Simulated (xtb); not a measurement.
# GFN0-xTB run of C2H7BFN (SMILES NBCCF), part 2 of 2

xtb 6.7.1. The steps go on from the part before.

## (3) The triplet at the same level

File input.xyz:

```xyz
12

N     -0.59560000     1.59403000     1.30905000
B     -0.71661000     0.50278000     0.47383000
C      0.59107000    -0.06228000    -0.24863000
C      0.40358000    -1.40243000    -0.94753000
F     -0.49609000    -1.29121000    -1.98348000
H      0.27742000     2.06214000     1.49028000
H     -1.36916000     2.02012000     1.79033000
H     -1.77313000     0.02452000     0.31652000
H      0.93090000     0.65836000    -0.99774000
H      1.41379000    -0.17802000     0.46041000
H      1.33464000    -1.76947000    -1.39593000
H     -0.00081000    -2.15854000    -0.26711000
```

Command:

```console
$ xtb input.xyz --gfn 0 --uhf 2 --json --grad > input.out
```

What it wrote:

```text
* xtb version 6.7.1
   ID    Z sym.   atoms
    1    7 N      1
    2    5 B      2
    3    6 C      3, 4
    4    9 F      5
    5    1 H      6-12

           -------------------------------------------------
          |                Calculation Setup                |
           -------------------------------------------------

          program call               : xtb input.xyz --gfn 0 --uhf 2 --json --grad
          coordinate file            : input.xyz
          omp threads                :                     1

           -------------------------------------------------
          |                 G F N 0 - x T B                 |
           -------------------------------------------------

      * Hamiltonian:
        H0-scaling (s, p, d)           2.000000    2.486800    2.270000
        zeta-weighting                 1.000000
      * Dispersion:
        s8                             2.850000
        a1                             0.800000
        a2                             4.600000
        s9                             0.000000
      * Repulsion:
        kExp                           1.500000
        rExp                           1.000000
      * Coulomb:
        alpha                          0.000000
        third order                    atomic
        anisotropic                    false
      * Polar bond correction:
        rad-shift                      0.053700
        strength                      -0.012900
        en-exp                         3.484700
        en-scale                       0.509700

          ...................................................
          :                      SETUP                      :
          :.................................................:
          :  # basis functions                  34          :
          :  # atomic orbitals                  34          :
          :  # shells                           24          :
          :  # electrons                        30          :
          :  electronic temp.          300.0000000     K    :
          :  accuracy                    1.0000000          :
          :  -> integral cutoff          0.2500000E+02      :
          :  -> integral neglect         0.1000000E-07      :
          ...................................................
  Checking positiv definite overlap ...  done.

         #    Occupation            Energy/Eh            Energy/eV
      -------------------------------------------------------------
         1        2.0000           -0.8144416             -22.1621
       ...           ...                  ...                  ...
        10        2.0000           -0.4993333             -13.5876
        11        2.0000           -0.4754128             -12.9366
        12        2.0000           -0.4554594             -12.3937
        13        2.0000           -0.4546282             -12.3711
        14        1.7431           -0.4327309             -11.7752
        15        1.2569           -0.4307132             -11.7203
        16        1.0000           -0.2179425              -5.9305 (HOMO)
        17                         -0.1755119              -4.7759 (LUMO)
        18                         -0.1442960              -3.9265
        19                         -0.1279519              -3.4817
        20                         -0.0992807              -2.7016
        21                         -0.0903856              -2.4595
       ...                                ...                  ...
        34                          0.4470592              12.1651
      -------------------------------------------------------------
                  HL-Gap            0.0424306 Eh            1.1546 eV
             Fermi-level            0.0000000 Eh            0.0000 eV

 EHT (total)                   0 d,  0 h,  0 min,  0.002 sec
 EHT setup                      ...        0 min,  0.000 sec (  2.561%)
 Coordination number            ...        0 min,  0.000 sec (  1.052%)
 EEQ model density              ...        0 min,  0.000 sec (  1.624%)
 D4 Dispersion                  ...        0 min,  0.000 sec (  4.751%)
 Integral evaluation            ...        0 min,  0.001 sec ( 27.971%)
 Cholesky factorization         ...        0 min,  0.000 sec (  1.088%)
 Zeroth order Hamiltonian       ...        0 min,  0.000 sec ( 11.604%)
 Gradient calculation           ...        0 min,  0.001 sec ( 44.838%)

         :::::::::::::::::::::::::::::::::::::::::::::::::::::
         ::                     SUMMARY                     ::
         :::::::::::::::::::::::::::::::::::::::::::::::::::::
         :: total energy             -16.082271532333 Eh    ::
         :: gradient norm              0.137944656689 Eh/a0 ::
         :: HOMO-LUMO gap              1.154595333223 eV    ::
         ::.................................................::
         :: H0 energy                -16.146726993855 Eh    ::
         :: repulsion energy           0.194399419343 Eh    ::
         :: electrostat energy        -0.093986843561 Eh    ::
         :: -> Gsolv                   0.000000000000 Eh    ::
         ::    -> Gsasa                0.000000000000 Eh    ::
         ::    -> Gshift               0.000000000000 Eh    ::
         :: dispersion energy         -0.002475020320 Eh    ::
         :: short-range corr.         -0.033482093941 Eh    ::
         :: add. restraining           0.000000000000 Eh    ::
         :: total charge               0.000000000000 e     ::
         :::::::::::::::::::::::::::::::::::::::::::::::::::::

           -------------------------------------------------
          |                Property Printout                |
           -------------------------------------------------

    * Orbital Energies and Occupations

         #    Occupation            Energy/Eh            Energy/eV
      -------------------------------------------------------------
         1        2.0000           -0.8144416             -22.1621
       ...           ...                  ...                  ...
         4        2.0000           -0.5908928             -16.0790
         5        2.0000           -0.5692718             -15.4907
         6        2.0000           -0.5574572             -15.1692
         7        2.0000           -0.5438671             -14.7994
         8        2.0000           -0.5317199             -14.4688
         9        2.0000           -0.5101673             -13.8824
        10        2.0000           -0.4993333             -13.5876
        11        2.0000           -0.4754128             -12.9366
        12        2.0000           -0.4554594             -12.3937
        13        2.0000           -0.4546282             -12.3711
        14        1.7431           -0.4327309             -11.7752
        15        1.2569           -0.4307132             -11.7203
        16        1.0000           -0.2179425              -5.9305 (HOMO)
        17                         -0.1755119              -4.7759 (LUMO)
        18                         -0.1442960              -3.9265
        19                         -0.1279519              -3.4817
        20                         -0.0992807              -2.7016
        21                         -0.0903856              -2.4595
        22                         -0.0831376              -2.2623
        23                         -0.0764254              -2.0796
        24                         -0.0145411              -0.3957
        25                          0.0344231               0.9367
        26                          0.0579703               1.5775
        27                          0.1630205               4.4360
       ...                                ...                  ...
        34                          0.4470592              12.1651
      -------------------------------------------------------------
                  HL-Gap            0.0424306 Eh            1.1546 eV
             Fermi-level            0.0000000 Eh            0.0000 eV

     #   Z          covCN         q      C6AA      α(0)
     1   7 N        2.561    -1.080    54.968    11.098
     2   5 B        2.677     0.118    33.560     9.481
     3   6 C        3.721    -0.132    25.888     7.352
     4   6 C        3.606     0.056    22.446     6.915
     5   9 F        0.784    -0.231    11.614     3.926
     6   1 H        0.860     0.399     0.481     1.086
     7   1 H        0.860     0.401     0.477     1.082
     8   1 H        0.939     0.128     1.545     1.943
     9   1 H        0.924     0.117     1.638     2.002
    10   1 H        0.924     0.094     1.839     2.121
    11   1 H        0.924     0.061     2.182     2.310
    12   1 H        0.924     0.068     2.107     2.270

 Mol. C6AA /au·bohr⁶  :       1188.442873
 Mol. C8AA /au·bohr⁸  :      27588.788069
 Mol. α(0) /au        :         51.585767

Wiberg/Mayer (AO) data.
largest (>0.10) Wiberg bond orders for each atom

 ---------------------------------------------------------------------------
     #   Z sym  total        # sym  WBO       # sym  WBO       # sym  WBO
 ---------------------------------------------------------------------------
     1   7 N    2.973 --     2 B    1.038     6 H    0.962     7 H    0.961
     2   5 B    2.952 --     1 N    1.038     8 H    0.900     3 C    0.892
     3   6 C    3.884 --     4 C    0.999    10 H    0.968     9 H    0.964
                             2 B    0.892
     4   6 C    3.842 --     3 C    0.999     5 F    0.953    12 H    0.950
                            11 H    0.932
     5   9 F    1.138 --     4 C    0.953
     6   1 H    0.973 --     1 N    0.962
     7   1 H    0.974 --     1 N    0.961
     8   1 H    0.909 --     2 B    0.900
     9   1 H    1.027 --     3 C    0.964
    10   1 H    1.002 --     3 C    0.968
    11   1 H    0.983 --     4 C    0.932
    12   1 H    0.998 --     4 C    0.950
 ---------------------------------------------------------------------------

Topologies differ in total number of bonds
Writing topology from bond orders to xtbtopo.mol

 dipole moment from electron density (au)
     X       Y       Z
   1.2661  -2.8591  -3.1239  total (Debye):   11.234

           -------------------------------------------------
          | TOTAL ENERGY              -16.082271532333 Eh   |
          | GRADIENT NORM               0.137944656689 Eh/α |
          | HOMO-LUMO GAP               1.154595333223 eV   |
           -------------------------------------------------

------------------------------------------------------------------------
------------------------------------------------------------------------
 total:
 * wall-time:     0 d,  0 h,  0 min,  0.009 sec
 *  cpu-time:     0 d,  0 h,  0 min,  0.009 sec
 * ratio c/w:     0.999 speedup
 SCF:
 * wall-time:     0 d,  0 h,  0 min,  0.002 sec
 *  cpu-time:     0 d,  0 h,  0 min,  0.002 sec
 * ratio c/w:     1.000 speedup
```

Standard error:

```text
normal termination of xtb
```

It took 0.025 s on 1 thread of Intel Xeon Platinum 8488C (Sapphire Rapids), shared host.

## (4) Summary of results

The summary covers parts 1 to 2.

Level: GFN0-xTB.

```
                                        quantity         value
                           singlet: total energy  -16.29448 Eh
                          singlet: dipole moment        3.60 D
                            singlet: HOMO energy     -11.72 eV
                            singlet: LUMO energy      -5.93 eV
                          singlet: HOMO–LUMO gap       5.79 eV
                      singlet: dispersion energy  -6.50 kJ/mol
               singlet: largest force on an atom    0.842 eV/Å
         singlet: mean polarisability (D4 model)    51.6 bohr³
                           triplet: total energy  -16.08227 Eh
                          triplet: dipole moment       11.23 D
            triplet: HOMO energy (partly filled)      -5.93 eV
                            triplet: LUMO energy      -4.78 eV
                      triplet: dispersion energy  -6.50 kJ/mol
               triplet: largest force on an atom    4.927 eV/Å
         triplet: mean polarisability (D4 model)    51.6 bohr³
vertical energy of the triplet above the singlet      5.774 eV
```

In words: The method runs without spin polarisation, so open shells lack the exchange term that lowers high spin: such gaps come out too high and can have the wrong sign. The largest force (singlet) is 0.84 eV/Å: the shape isn't a stationary point for this species at this level. At this shape the triplet lies 5.77 eV (133 kcal/mol) above the singlet.
